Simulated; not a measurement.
# An O vacancy in perovskite SrTiO3, 39 atoms, charge 0

How high is the barrier for this jump? The start is relaxed, a band joins it to the far end, and PBEsol and HSE06 are the levels used.

Method: density functional theory, PAW datasets, plane waves.

### Step 1. Starting point

39 atoms (8 Sr, 8 Ti, 23 O); a = 7.783 Å, b = 7.783 Å, c = 7.783 Å, α = 90.00°, β = 90.00°, γ = 90.00°. All atoms were shaken off their sites by about 0.02 Å along each axis. Defect site 1: (0.250, 0.250, 0.500).

Plan of the steps: (2) PBEsol relaxation at the single k point (¼, ¼, ¼), on 1 × NVIDIA GB200 with 8 threads of Arm Neoverse-V2; (3) HSE06 single point at the single k point (¼, ¼, ¼), on 1 × NVIDIA GB200 with 8 threads of Arm Neoverse-V2; (4) PBEsol band at the single k point (¼, ¼, ¼), on 1 × NVIDIA GB200 with 8 threads of Arm Neoverse-V2; (5) HSE06 single point at the single k point (¼, ¼, ¼), on 1 × NVIDIA GB200 with 8 threads of Arm Neoverse-V2.

### Step 2. Relaxing the atoms with PBEsol

File in.yaml:

```yaml
crystal:
  lattice:
    - [7.782821, 0.000000, 0.000000]
    - [0.000000, 7.782821, 0.000000]
    - [0.000000, 0.000000, 7.782821]
  atoms:
    - { symbol: Sr, position: [0.999817, 0.998412, 0.000016] }
    - { symbol: Sr, position: [0.001668, 0.003293, 0.496676] }
    - { symbol: Sr, position: [0.001166, 0.503681, 0.002817] }
    - { symbol: Sr, position: [0.998349, 0.498316, 0.498110] }
    - { symbol: Sr, position: [0.502263, 0.995848, 0.000908] }
    - { symbol: Sr, position: [0.503153, 0.002257, 0.496221] }
    - { symbol: Sr, position: [0.499205, 0.500295, 0.004668] }
    - { symbol: Sr, position: [0.502351, 0.498095, 0.497113] }
    - { symbol: Ti, position: [0.253987, 0.247785, 0.251287] }
    - { symbol: Ti, position: [0.250378, 0.251331, 0.745329] }
    - { symbol: Ti, position: [0.250849, 0.750078, 0.250679] }
    - { symbol: Ti, position: [0.252907, 0.753143, 0.748610] }
    - { symbol: Ti, position: [0.746585, 0.248904, 0.254116] }
    - { symbol: Ti, position: [0.749272, 0.246022, 0.746886] }
    - { symbol: Ti, position: [0.748508, 0.749942, 0.247812] }
    - { symbol: Ti, position: [0.752433, 0.745848, 0.749318] }
    - { symbol: O, position: [0.250073, 0.249284, 0.999847] }
    - { symbol: O, position: [0.249972, 0.750715, 0.001073] }
    - { symbol: O, position: [0.249528, 0.748309, 0.501489] }
    - { symbol: O, position: [0.749275, 0.248545, 0.997554] }
    - { symbol: O, position: [0.751880, 0.246783, 0.501727] }
    - { symbol: O, position: [0.749925, 0.750920, 0.000872] }
    - { symbol: O, position: [0.752044, 0.745875, 0.501282] }
    - { symbol: O, position: [0.001748, 0.251484, 0.251229] }
    - { symbol: O, position: [0.994918, 0.251023, 0.746834] }
    - { symbol: O, position: [0.001921, 0.749560, 0.247657] }
    - { symbol: O, position: [0.999969, 0.749049, 0.751491] }
    - { symbol: O, position: [0.500196, 0.252714, 0.250711] }
    - { symbol: O, position: [0.500275, 0.249436, 0.750692] }
    - { symbol: O, position: [0.499838, 0.746770, 0.252637] }
    - { symbol: O, position: [0.500541, 0.752708, 0.753374] }
    - { symbol: O, position: [0.252863, 0.001053, 0.251591] }
    - { symbol: O, position: [0.252096, 0.997072, 0.747848] }
    - { symbol: O, position: [0.250606, 0.498729, 0.248752] }
    - { symbol: O, position: [0.254198, 0.496761, 0.746631] }
    - { symbol: O, position: [0.752057, 0.000704, 0.251182] }
    - { symbol: O, position: [0.745483, 0.001180, 0.749850] }
    - { symbol: O, position: [0.749063, 0.500402, 0.250031] }
    - { symbol: O, position: [0.749759, 0.501633, 0.753344] }
  symmetry: { detect: false }
kpoints:
  mp_grid: { grid: [1, 1, 1], shift: [0.25, 0.25, 0.25] }
hamiltonian:
  xc: pbesol
scf:
  occupations: { method: fermi_dirac, width: 0.01 }
relax:
  f_tol: 0.03
  max_steps: 80
  escape_saddle: false
  adjacent_minimum: "off"
output:
  forces: true
  eigenvalues: true
  populations: true
```

Started as:

```sh
$ dft run in.yaml --threads 8 --pin off --max-ram 118750MiB --runs-dir r --events-out ev --progress --plain --backend cuda --devices 0, --max-vram 170GiB
```

Only the run's report was kept, not its log:

| item | value |
| --- | --- |
| plane waves | 9171 |
| k points | 1 |
| bands | 196 |
| electrons | 314 |
| SCF iterations of the last step | 6 |
| free energy (eV) | -60694.1337 |
| E at zero smearing (eV) | -60694.1337 |
| Fermi energy (eV) | 12.283 |
| largest force (eV/Å) | 0.025 on atom 12 |

It took 7.6 s on 1 × NVIDIA GB200 with 8 threads of Arm Neoverse-V2, shared host; peak host memory 1.6 GiB.

Recorded steps of the relaxation:

| accepted step | energy change (eV) | largest force component (eV/Å) | SCF cycles |
| --- | --- | --- | --- |
| 1 | 0.000 | 1.422 | 6 |
| 2 | -0.156 | 1.237 | 7 |
| 3 | -0.234 | 1.031 | 6 |
| 4 | -0.492 | 0.153 | 6 |
| 5 | -0.502 | 0.154 | 6 |
| 6 | -0.519 | 0.096 | 6 |
| 7 | -0.555 | 0.105 | 6 |
| 8 | -0.562 | 0.142 | 8 |
| 9 | -0.580 | 0.088 | 7 |
| 10 | -0.584 | 0.123 | 6 |
| 11 | -0.588 | 0.090 | 7 |
| 12 | -0.589 | 0.066 | 6 |
| 13 | -0.590 | 0.037 | 7 |
| 14 | -0.591 | 0.023 | 6 |

Largest shifts, less the median shift:

| atom | shift (Å) | dx | dy | dz |
| --- | --- | --- | --- | --- |
| O17 | 0.286 | -0.278 | 0.067 | 0.003 |
| O24 | 0.244 | -0.023 | -0.128 | 0.206 |
| O21 | 0.205 | -0.203 | 0.028 | -0.002 |
| O25 | 0.181 | 0.023 | 0.084 | -0.159 |
| O31 | 0.169 | -0.015 | 0.075 | -0.151 |
| O26 | 0.164 | -0.030 | 0.107 | -0.121 |
| O19 | 0.157 | -0.147 | 0.053 | -0.019 |
| O29 | 0.157 | -0.056 | -0.110 | 0.098 |

Neighbours of the vacant site, before and after:

| atom | before (Å) | after (Å) | own shift (Å) |
| --- | --- | --- | --- |
| Ti10 | 1.909 | 2.021 | 0.135 |
| Ti9 | 1.936 | 2.026 | 0.104 |
| O24 | 2.735 | 2.605 | 0.242 |
| O25 | 2.763 | 2.628 | 0.185 |
| O35 | 2.715 | 2.642 | 0.128 |
| O34 | 2.752 | 2.692 | 0.143 |
| O32 | 2.737 | 2.714 | 0.094 |
| O33 | 2.756 | 2.726 | 0.127 |

Spacing of the frontier levels at the single k point (¼, ¼, ¼): 0.27 eV (12.150 to 12.417 eV).

### Step 3. HSE06 single point

File in.yaml:

```yaml
crystal:
  lattice:
    - [7.782821, 0.000000, 0.000000]
    - [0.000000, 7.782821, 0.000000]
    - [0.000000, 0.000000, 7.782821]
  atoms:
    - { symbol: Sr, position: [0.000221, 0.998192, 0.998839] }
    - { symbol: Sr, position: [0.999122, 0.995851, 0.501930] }
    - { symbol: Sr, position: [0.999212, 0.504381, 0.001283] }
    - { symbol: Sr, position: [0.001946, 0.503293, 0.500390] }
    - { symbol: Sr, position: [0.508690, 0.995364, 0.000380] }
    - { symbol: Sr, position: [0.507831, 0.995058, 0.499395] }
    - { symbol: Sr, position: [0.507352, 0.502805, 0.001602] }
    - { symbol: Sr, position: [0.508815, 0.505184, 0.500705] }
    - { symbol: Ti, position: [0.250069, 0.241929, 0.239858] }
    - { symbol: Ti, position: [0.259389, 0.256030, 0.759375] }
    - { symbol: Ti, position: [0.252871, 0.740773, 0.251656] }
    - { symbol: Ti, position: [0.254593, 0.756919, 0.748322] }
    - { symbol: Ti, position: [0.752473, 0.250764, 0.254102] }
    - { symbol: Ti, position: [0.761207, 0.252231, 0.749409] }
    - { symbol: Ti, position: [0.754133, 0.751261, 0.250938] }
    - { symbol: Ti, position: [0.754676, 0.750728, 0.752006] }
    - { symbol: O, position: [0.215990, 0.257652, 0.999943] }
    - { symbol: O, position: [0.266222, 0.744354, 0.999202] }
    - { symbol: O, position: [0.232315, 0.754943, 0.498787] }
    - { symbol: O, position: [0.767115, 0.245600, 0.998705] }
    - { symbol: O, position: [0.727450, 0.250174, 0.501212] }
    - { symbol: O, position: [0.733804, 0.750733, 0.999021] }
    - { symbol: O, position: [0.766208, 0.744862, 0.498746] }
    - { symbol: O, position: [0.000462, 0.234854, 0.277400] }
    - { symbol: O, position: [0.999516, 0.261565, 0.726091] }
    - { symbol: O, position: [0.999790, 0.763137, 0.231828] }
    - { symbol: O, position: [0.999541, 0.735885, 0.765570] }
    - { symbol: O, position: [0.496110, 0.262323, 0.241043] }
    - { symbol: O, position: [0.494760, 0.235127, 0.762918] }
    - { symbol: O, position: [0.500681, 0.736405, 0.264155] }
    - { symbol: O, position: [0.500360, 0.762131, 0.733693] }
    - { symbol: O, position: [0.264439, 0.003949, 0.253282] }
    - { symbol: O, position: [0.236368, 0.001358, 0.746306] }
    - { symbol: O, position: [0.235958, 0.498478, 0.259849] }
    - { symbol: O, position: [0.264473, 0.495684, 0.733757] }
    - { symbol: O, position: [0.735999, 0.998320, 0.250863] }
    - { symbol: O, position: [0.762337, 0.997730, 0.747246] }
    - { symbol: O, position: [0.763134, 0.499003, 0.245579] }
    - { symbol: O, position: [0.735487, 0.498931, 0.752880] }
  symmetry: { detect: false }
kpoints:
  mp_grid: { grid: [1, 1, 1], shift: [0.25, 0.25, 0.25] }
hamiltonian:
  xc: hse06
scf:
  occupations: { method: fermi_dirac, width: 0.01 }
output:
  forces: true
  eigenvalues: true
  populations: true
  eigenstates: { kpoints: [[0.25, 0.25, 0.25]], e_range: [-6.0, 6.0], localisation: true }
```

Started as:

```sh
$ dft run in.yaml --threads 8 --pin off --max-ram 118750MiB --runs-dir r --events-out ev --progress --plain --backend cuda --devices 0, --max-vram 170GiB
```

From the report of the run (the log itself wasn't saved):

| item | value |
| --- | --- |
| plane waves | 9171 |
| k points | 1 |
| bands | 196 |
| electrons | 314 |
| SCF iterations | 30 |
| outer exchange loops | 3 |
| free energy (eV) | -61479.2150 |
| E at zero smearing (eV) | -61479.2150 |
| Fermi energy (eV) | 12.581 |
| largest force (eV/Å) | 0.545 on atom 10 |

It took 6.4 s on 1 × NVIDIA GB200 with 8 threads of Arm Neoverse-V2, shared host; peak host memory 2.3 GiB.

The program warns that the k points sampled are too few to trust the gap.

Top filled level 12.151 eV, lowest empty level 13.012 eV: 0.86 eV apart at the single k point (¼, ¼, ¼).

Frontier states and how far they spread:

| level (eV) | spin | filling | atoms sharing it | main element | its share | largest atom |
| --- | --- | --- | --- | --- | --- | --- |
| 0.00 | both | 2.00 | 7.5 | Ti | 0.63 | Ti10 (0.25) |
| 0.86 | both | 0.00 | 8.8 | Ti | 0.76 | Ti15 (0.20) |
| 0.89 | both | 0.00 | 8.1 | Ti | 0.75 | Ti15 (0.22) |
| 1.00 | both | 0.00 | 10.9 | Ti | 0.75 | Ti15 (0.19) |
| 1.11 | both | 0.00 | 11.2 | Ti | 0.77 | Ti16 (0.17) |
| 1.18 | both | 0.00 | 9.6 | Ti | 0.77 | Ti12 (0.20) |
| 1.33 | both | 0.00 | 10.1 | Ti | 0.72 | Ti14 (0.18) |

The largest force by HSE06 is 0.55 eV/Å, on Ti10: the geometry is not this level's minimum.

### Step 4. The band

Changes to in.yaml since step 3:

```diff
@@ -49,9 +49,49 @@
 hamiltonian:
-  xc: hse06
+  xc: pbesol
 scf:
   occupations: { method: fermi_dirac, width: 0.01 }
-output:
-  forces: true
-  eigenvalues: true
-  populations: true
-  eigenstates: { kpoints: [[0.25, 0.25, 0.25]], e_range: [-6.0, 6.0], localisation: true }
+neb:
+  images: 5
+  f_tol: 0.06
+  max_iterations: 90
+  relax_end_points: true
+  final_atoms:
+    - { symbol: Sr, position: [0.000221, 0.998192, 0.998839] }
+    - { symbol: Sr, position: [0.999122, 0.995851, 0.501930] }
+    - { symbol: Sr, position: [0.999212, 0.504381, 0.001283] }
+    - { symbol: Sr, position: [0.001946, 0.503293, 0.500390] }
+    - { symbol: Sr, position: [0.508690, 0.995364, 0.000380] }
+    - { symbol: Sr, position: [0.507831, 0.995058, 0.499395] }
+    - { symbol: Sr, position: [0.507352, 0.502805, 0.001602] }
+    - { symbol: Sr, position: [0.508815, 0.505184, 0.500705] }
+    - { symbol: Ti, position: [0.250069, 0.241929, 0.239858] }
+    - { symbol: Ti, position: [0.259389, 0.256030, 0.759375] }
+    - { symbol: Ti, position: [0.252871, 0.740773, 0.251656] }
+    - { symbol: Ti, position: [0.254593, 0.756919, 0.748322] }
+    - { symbol: Ti, position: [0.752473, 0.250764, 0.254102] }
+    - { symbol: Ti, position: [0.761207, 0.252231, 0.749409] }
+    - { symbol: Ti, position: [0.754133, 0.751261, 0.250938] }
+    - { symbol: Ti, position: [0.754676, 0.750728, 0.752006] }
+    - { symbol: O, position: [0.215990, 0.257652, 0.999943] }
+    - { symbol: O, position: [0.266222, 0.744354, 0.999202] }
+    - { symbol: O, position: [0.232315, 0.754943, 0.498787] }
+    - { symbol: O, position: [0.767115, 0.245600, 0.998705] }
+    - { symbol: O, position: [0.727450, 0.250174, 0.501212] }
+    - { symbol: O, position: [0.733804, 0.750733, 0.999021] }
+    - { symbol: O, position: [0.766208, 0.744862, 0.498746] }
+    - { symbol: O, position: [0.250000, 0.250000, 0.500000] }
+    - { symbol: O, position: [0.999516, 0.261565, 0.726091] }
+    - { symbol: O, position: [0.999790, 0.763137, 0.231828] }
+    - { symbol: O, position: [0.999541, 0.735885, 0.765570] }
+    - { symbol: O, position: [0.496110, 0.262323, 0.241043] }
+    - { symbol: O, position: [0.494760, 0.235127, 0.762918] }
+    - { symbol: O, position: [0.500681, 0.736405, 0.264155] }
+    - { symbol: O, position: [0.500360, 0.762131, 0.733693] }
+    - { symbol: O, position: [0.264439, 0.003949, 0.253282] }
+    - { symbol: O, position: [0.236368, 0.001358, 0.746306] }
+    - { symbol: O, position: [0.235958, 0.498478, 0.259849] }
+    - { symbol: O, position: [0.264473, 0.495684, 0.733757] }
+    - { symbol: O, position: [0.735999, 0.998320, 0.250863] }
+    - { symbol: O, position: [0.762337, 0.997730, 0.747246] }
+    - { symbol: O, position: [0.763134, 0.499003, 0.245579] }
+    - { symbol: O, position: [0.735487, 0.498931, 0.752880] }
```

Started as:

```sh
$ dft run in.yaml --threads 8 --pin off --max-ram 118750MiB --runs-dir r --events-out ev --progress --plain --backend cuda --devices 0, --max-vram 170GiB
```

From the report of the run (the log itself wasn't saved):

| item | value |
| --- | --- |
| plane waves | 9171 |
| k points | 1 |
| bands | 196 |
| electrons | 314 |
| SCF iterations of the last step | 6 |
| free energy (eV) | -60693.1899 |
| E at zero smearing (eV) | -60693.1874 |
| Fermi energy (eV) | 12.585 |
| largest force (eV/Å) | 0.022 on atom 14 |

Wall time 22 s (1 × NVIDIA GB200 with 8 threads of Arm Neoverse-V2, shared host); peak host memory 2 GiB.

Images of the final band:

| image | path (Å) | energy (eV) | O24: x | y | z (Å) |
| --- | --- | --- | --- | --- | --- |
| 0 | 0.00 | 0.000 | 0.003 | 1.828 | 2.159 |
| 1 | 0.56 | 0.115 | 0.114 | 1.843 | 2.348 |
| 2 | 1.12 | 0.711 | 0.391 | 1.854 | 2.752 |
| 3 | 1.69 | 0.944 | 0.751 | 1.863 | 3.127 |
| 4 | 2.29 | 0.672 | 1.153 | 1.861 | 3.506 |
| 5 | 2.90 | 0.094 | 1.589 | 1.860 | 3.783 |
| 6 | 3.50 | 0.000 | 1.941 | 1.829 | 3.849 |

At the highest image the nearest atoms to O24 are Ti9 at 1.77 Å, Sr2 at 2.33 Å, Sr4 at 2.37 Å, O34 at 2.65 Å, O32 at 2.68 Å.

The barrier read from these images is 0.94 eV, at the single k point (¼, ¼, ¼) in a cell of 39 atoms; the order of the top was left open.

### Step 5. Single point with HSE06

File in.yaml:

```yaml
crystal:
  lattice:
    - [7.782821, 0.000000, 0.000000]
    - [0.000000, 7.782821, 0.000000]
    - [0.000000, 0.000000, 7.782821]
  atoms:
    - { symbol: Sr, position: [0.999510, 0.984872, 0.990538] }
    - { symbol: Sr, position: [0.992992, 0.979234, 0.507322] }
    - { symbol: Sr, position: [0.997247, 0.511136, 0.994165] }
    - { symbol: Sr, position: [0.999070, 0.509575, 0.502216] }
    - { symbol: Sr, position: [0.508741, 0.987963, 0.994118] }
    - { symbol: Sr, position: [0.509267, 0.985666, 0.502248] }
    - { symbol: Sr, position: [0.505971, 0.509219, 0.998259] }
    - { symbol: Sr, position: [0.509983, 0.511705, 0.505424] }
    - { symbol: Ti, position: [0.257503, 0.251502, 0.241485] }
    - { symbol: Ti, position: [0.243354, 0.249572, 0.767155] }
    - { symbol: Ti, position: [0.256584, 0.751243, 0.244785] }
    - { symbol: Ti, position: [0.251855, 0.747078, 0.742278] }
    - { symbol: Ti, position: [0.732374, 0.248522, 0.259946] }
    - { symbol: Ti, position: [0.751214, 0.249191, 0.752187] }
    - { symbol: Ti, position: [0.758306, 0.747514, 0.249025] }
    - { symbol: Ti, position: [0.750017, 0.747576, 0.750957] }
    - { symbol: O, position: [0.223863, 0.260574, 0.001930] }
    - { symbol: O, position: [0.253042, 0.742511, 0.990443] }
    - { symbol: O, position: [0.253801, 0.759080, 0.493651] }
    - { symbol: O, position: [0.752698, 0.241756, 0.009694] }
    - { symbol: O, position: [0.749536, 0.258492, 0.503154] }
    - { symbol: O, position: [0.751104, 0.755039, 0.999978] }
    - { symbol: O, position: [0.749547, 0.741667, 0.499616] }
    - { symbol: O, position: [0.096498, 0.239359, 0.401798] }
    - { symbol: O, position: [0.996841, 0.264407, 0.752680] }
    - { symbol: O, position: [0.004812, 0.763073, 0.246886] }
    - { symbol: O, position: [0.000666, 0.740020, 0.751844] }
    - { symbol: O, position: [0.496221, 0.263175, 0.277880] }
    - { symbol: O, position: [0.491527, 0.238915, 0.749918] }
    - { symbol: O, position: [0.507726, 0.739336, 0.247656] }
    - { symbol: O, position: [0.500477, 0.759916, 0.748890] }
    - { symbol: O, position: [0.273141, 0.001927, 0.225882] }
    - { symbol: O, position: [0.236926, 0.006333, 0.736369] }
    - { symbol: O, position: [0.246709, 0.501526, 0.244750] }
    - { symbol: O, position: [0.261112, 0.494121, 0.719718] }
    - { symbol: O, position: [0.754354, 0.004828, 0.258062] }
    - { symbol: O, position: [0.758159, 0.999372, 0.744338] }
    - { symbol: O, position: [0.776917, 0.494286, 0.243273] }
    - { symbol: O, position: [0.736223, 0.500251, 0.759049] }
  symmetry: { detect: false }
kpoints:
  mp_grid: { grid: [1, 1, 1], shift: [0.25, 0.25, 0.25] }
hamiltonian:
  xc: hse06
scf:
  occupations: { method: fermi_dirac, width: 0.01 }
output:
  forces: true
  eigenvalues: true
  populations: true
  eigenstates: { kpoints: [[0.25, 0.25, 0.25]], e_range: [-6.0, 6.0], localisation: true }
```

Started as:

```sh
$ dft run in.yaml --threads 8 --pin off --max-ram 118750MiB --runs-dir r --events-out ev --progress --plain --backend cuda --devices 0, --max-vram 170GiB
```

The log of this run was not kept. Its report gave:

| item | value |
| --- | --- |
| plane waves | 9171 |
| k points | 1 |
| bands | 196 |
| electrons | 314 |
| SCF iterations | 28 |
| outer exchange loops | 2 |
| free energy (eV) | -61477.7380 |
| E at zero smearing (eV) | -61477.7380 |
| Fermi energy (eV) | 13.036 |
| largest force (eV/Å) | 0.430 on atom 24 |

It took 7.9 s on 1 × NVIDIA GB200 with 8 threads of Arm Neoverse-V2, shared host; peak host memory 2.3 GiB.

The program warns that the k points sampled are too few to trust the gap.

At the single k point (¼, ¼, ¼) the filled levels end at 12.775 eV and the empty ones begin at 13.298 eV, a spacing of 0.52 eV.

Frontier states and how far they spread:

| level (eV) | spin | filling | atoms sharing it | main element | its share | largest atom |
| --- | --- | --- | --- | --- | --- | --- |
| 0.00 | both | 2.00 | 13.8 | Ti | 0.75 | Ti12 (0.10) |
| 0.52 | both | 0.00 | 11.9 | Ti | 0.76 | Ti16 (0.14) |
| 0.56 | both | 0.00 | 11.1 | Ti | 0.76 | Ti14 (0.15) |
| 0.62 | both | 0.00 | 9.7 | Ti | 0.75 | Ti16 (0.18) |
| 0.68 | both | 0.00 | 10.7 | Ti | 0.74 | Ti10 (0.16) |
| 0.78 | both | 0.00 | 12.5 | Ti | 0.74 | Ti13 (0.15) |
| 1.07 | both | 0.00 | 8.6 | Ti | 0.68 | Ti10 (0.20) |

### Step 6. What came out

| level | time | top filled to lowest empty (eV) |
| --- | --- | --- |
| PBEsol, relaxation | 7.6 s (GPU) | 0.27 |
| HSE06 | 6.4 s (GPU) | 0.86 |
| HSE06, at the band's top | 7.9 s (GPU) | 0.52 |

| quantity | value |
| --- | --- |
| relaxation | 14 recorded steps, 0.59 eV gained |
| largest shift | 0.29 Å (O17) |
| barrier forwards, backwards | 0.94, 0.94 eV |
| jump | O by 2.57 Å |
| band iterations | 14 |
| top less start by HSE06 | 1.48 eV |

Relaxation gains 0.59 eV, with shifts up to 0.29 Å (O17). The PBEsol barrier is 0.94 eV forwards and 0.94 eV back, about 37 times kT at 300 K. The cell's size and k points aren't converged for it. The program's check left the order of the top open. On the same two geometries HSE06 gives 1.48 eV. At the same k points, PBEsol gives a spacing 0.59 eV smaller than the 0.86 eV of HSE06. In a defect cell this spacing can involve defect levels, so it need not be the gap.
